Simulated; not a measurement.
# AlB2H3NClO: geometry optimisation

The task: find the minimum of AlB2H3NClO nearest to the start.

The runs use an electronic-structure code; RKS PBE-D4/def2-SVP.

### 1 Where the work starts

SMILES `ClB1[NH][AlH][BH]O1`, 9 atoms, charge 0, spin multiplicity 1.

Atoms are counted from 1 here; the program's logs count them from 0.

Bond lengths: Cl1–B2 1.776 Å, B2–N3 1.416 Å, B2–O6 1.419 Å, N3–Al4 1.844 Å, N3–H7 1.022 Å, Al4–B5 2.164 Å, Al4–H8 1.600 Å, B5–O6 1.371 Å, B5–H9 1.219 Å. Angles: Cl1–B2–N3 123.9°, Cl1–B2–O6 116.1°, N3–B2–O6 120.0°, B2–N3–Al4 109.8°, B2–N3–H7 117.8°, Al4–N3–H7 132.3°, N3–Al4–B5 88.4°, N3–Al4–H8 120.8°, B5–Al4–H8 150.8°, Al4–B5–O6 102.3°, Al4–B5–H9 140.0°, O6–B5–H9 117.7°, B2–O6–B5 119.5°.

As a file:

```xyz
9

Cl    0.3834    0.7301    2.8489
B     0.1278    0.3276    1.1380
N     0.7438   -0.7668    0.4841
Al    0.2138   -0.8197   -1.2813
B    -0.9971    0.9340   -0.9055
O    -0.7526    1.1784    0.4216
H     1.3710   -1.3585    1.0322
H     0.7601   -1.9552   -2.2675
H    -1.7617    1.6837   -1.4876
```

### 2 Relaxation

Input file input.yaml:

```yaml
crystal:
  periodic: [false, false, false]
  atoms:
    - { symbol: Cl, position_ang: [0.383389, 0.73007, 2.848856] }
    - { symbol: B, position_ang: [0.127847, 0.327564, 1.137998] }
    - { symbol: "N", position_ang: [0.743818, -0.766765, 0.484138] }
    - { symbol: Al, position_ang: [0.213834, -0.81972, -1.281267] }
    - { symbol: B, position_ang: [-0.997141, 0.933998, -0.905482] }
    - { symbol: O, position_ang: [-0.752601, 1.17843, 0.421571] }
    - { symbol: H, position_ang: [1.371043, -1.358453, 1.032244] }
    - { symbol: H, position_ang: [0.760103, -1.955171, -2.267519] }
    - { symbol: H, position_ang: [-1.761691, 1.683748, -1.487638] }
basis:
  gaussian: { orbitals: def2-SVP }
hamiltonian:
  xc: pbe
  dispersion: d4
output:
  forces: true
relax:
  f_tol: 0.003
  max_steps: 120
```

Started as:

```sh
$ dft run input.yaml --threads 1 --pin off --max-ram 2560MiB --backend cpu --events-out ev --progress --plain --runs-dir out
```

What it wrote, shortened:

```text
Warning: RAYON_NUM_THREADS=1 ignored (pool sized by the plan → 1); use --threads N
[...]
Functional definition: PBE
[...]
1185 factors; their error is unknown
[...]
mean field -24037.95529349 eV, -883.3785635245 hartree, gradient 3.5e-5 eV, S^2 0.000000; 0 other end points of the search recorded, 0 dependent functions left out
[...]
reference -24037.95533338 eV, -883.3785649903 hartree; 29, 29 occupied and 78, 78 virtual orbitals, 1185 factors
relax step   1: F+E_penalty+E_count = -24038.19836985 eV  Δ(F+E_penalty+E_count) = +0.000e0 eV  max|allowed force component| = 1.362e-2 eV/Å  Δτ_max = 0.0000 Å  (30 SCF iters, accepted)
[...]
relax step   4: F+E_penalty+E_count = -24038.19840258 eV  Δ(F+E_penalty+E_count) = -2.806e-6 eV  max|allowed force component| = 4.451e-3 eV/Å  Δτ_max = 0.0018 Å  (21 SCF iters, accepted)
[...]
relax step   5: F+E_penalty+E_count = -24038.19840387 eV  Δ(F+E_penalty+E_count) = -1.286e-6 eV  max|allowed force component| = 1.029e-3 eV/Å  Δτ_max = 0.0006 Å  (20 SCF iters, accepted)
1185 factors; their error is unknown
mean field -24037.95533774 eV, -883.3785651507 hartree, gradient 5.4e-5 eV, S^2 0.000000; 1 other end points of the search recorded, 0 dependent functions left out
[...]
reference -24037.95537763 eV, -883.3785666165 hartree; 29, 29 occupied and 78, 78 virtual orbitals, 1185 factors
Total energy: -24038.19844376 eV, -883.3874991320 hartree
Atom 0 at     0.379938     0.728904     2.850078 Å, force     0.000002    -0.000114    -0.000108 eV/Å
Atom 1 at     0.127859     0.327663     1.138497 Å, force     0.000605    -0.000840    -0.000134 eV/Å
Atom 2 at     0.746129    -0.765380     0.483874 Å, force     0.000055     0.000235     0.000573 eV/Å
Atom 3 at     0.213724    -0.820320    -1.280744 Å, force     0.000478    -0.000395     0.000584 eV/Å
Atom 4 at    -0.997531     0.932468    -0.905493 Å, force     0.000275    -0.000378    -0.000015 eV/Å
Atom 5 at    -0.752486     1.178032     0.421184 Å, force    -0.000510     0.000632     0.000052 eV/Å
Atom 6 at     1.374084    -1.356248     1.032315 Å, force    -0.000708     0.000568    -0.001029 eV/Å
Atom 7 at     0.756274    -1.956100    -2.268897 Å, force    -0.000252     0.000342     0.000191 eV/Å
Atom 8 at    -1.759391     1.684683    -1.487912 Å, force     0.000055    -0.000051    -0.000116 eV/Å
Dipole moment:     0.173642    -0.329374    -0.236183 e Å
```

It took 27 s on 1 thread of Arm Neoverse V1, shared host; peak memory 0.18 GiB.

The steps of the relaxation:

| step | energy from step 1 (eV) | largest force component (eV/Å) |
| --- | --- | --- |
| 1 | 0.0000 | 0.0136 |
| 2 | 0.0000 | 0.0109 |
| 3 | 0.0000 | 0.0055 |
| 4 | 0.0000 | 0.0045 |
| 5 | 0.0000 | 0.0010 |

Bonds that changed most:

| bond | before (Å) | after (Å) | change (Å) |
| --- | --- | --- | --- |
| Al4–B5 | 2.164 | 2.163 | -0.001 |
| B2–N3 | 1.416 | 1.416 | +0.000 |
| N3–H7 | 1.022 | 1.022 | +0.000 |
| Al4–H8 | 1.600 | 1.600 | +0.000 |
| B2–O6 | 1.419 | 1.419 | +0.000 |
| Cl1–B2 | 1.776 | 1.776 | -0.000 |
| B5–O6 | 1.371 | 1.371 | -0.000 |
| B5–H9 | 1.219 | 1.219 | -0.000 |

### 3 Outcome

| quantity | value |
| --- | --- |
| energy gained | 0.0000 eV |
| root mean square move | 0.003 Å |
| dipole moment | 2.12 D |

What this shows: Bond lengths: Cl1–B2 1.776 Å, B2–N3 1.416 Å, B2–O6 1.419 Å, N3–Al4 1.844 Å, N3–H7 1.022 Å, Al4–B5 2.163 Å, Al4–H8 1.600 Å, B5–O6 1.371 Å, B5–H9 1.219 Å. Angles: Cl1–B2–N3 123.9°, Cl1–B2–O6 116.1°, N3–B2–O6 120.0°, B2–N3–Al4 109.8°, B2–N3–H7 117.8°, Al4–N3–H7 132.4°, N3–Al4–B5 88.4°, N3–Al4–H8 120.9°, B5–Al4–H8 150.7°, Al4–B5–O6 102.3°, Al4–B5–H9 140.1°, O6–B5–H9 117.6°, B2–O6–B5 119.5°. No frequencies were computed here.
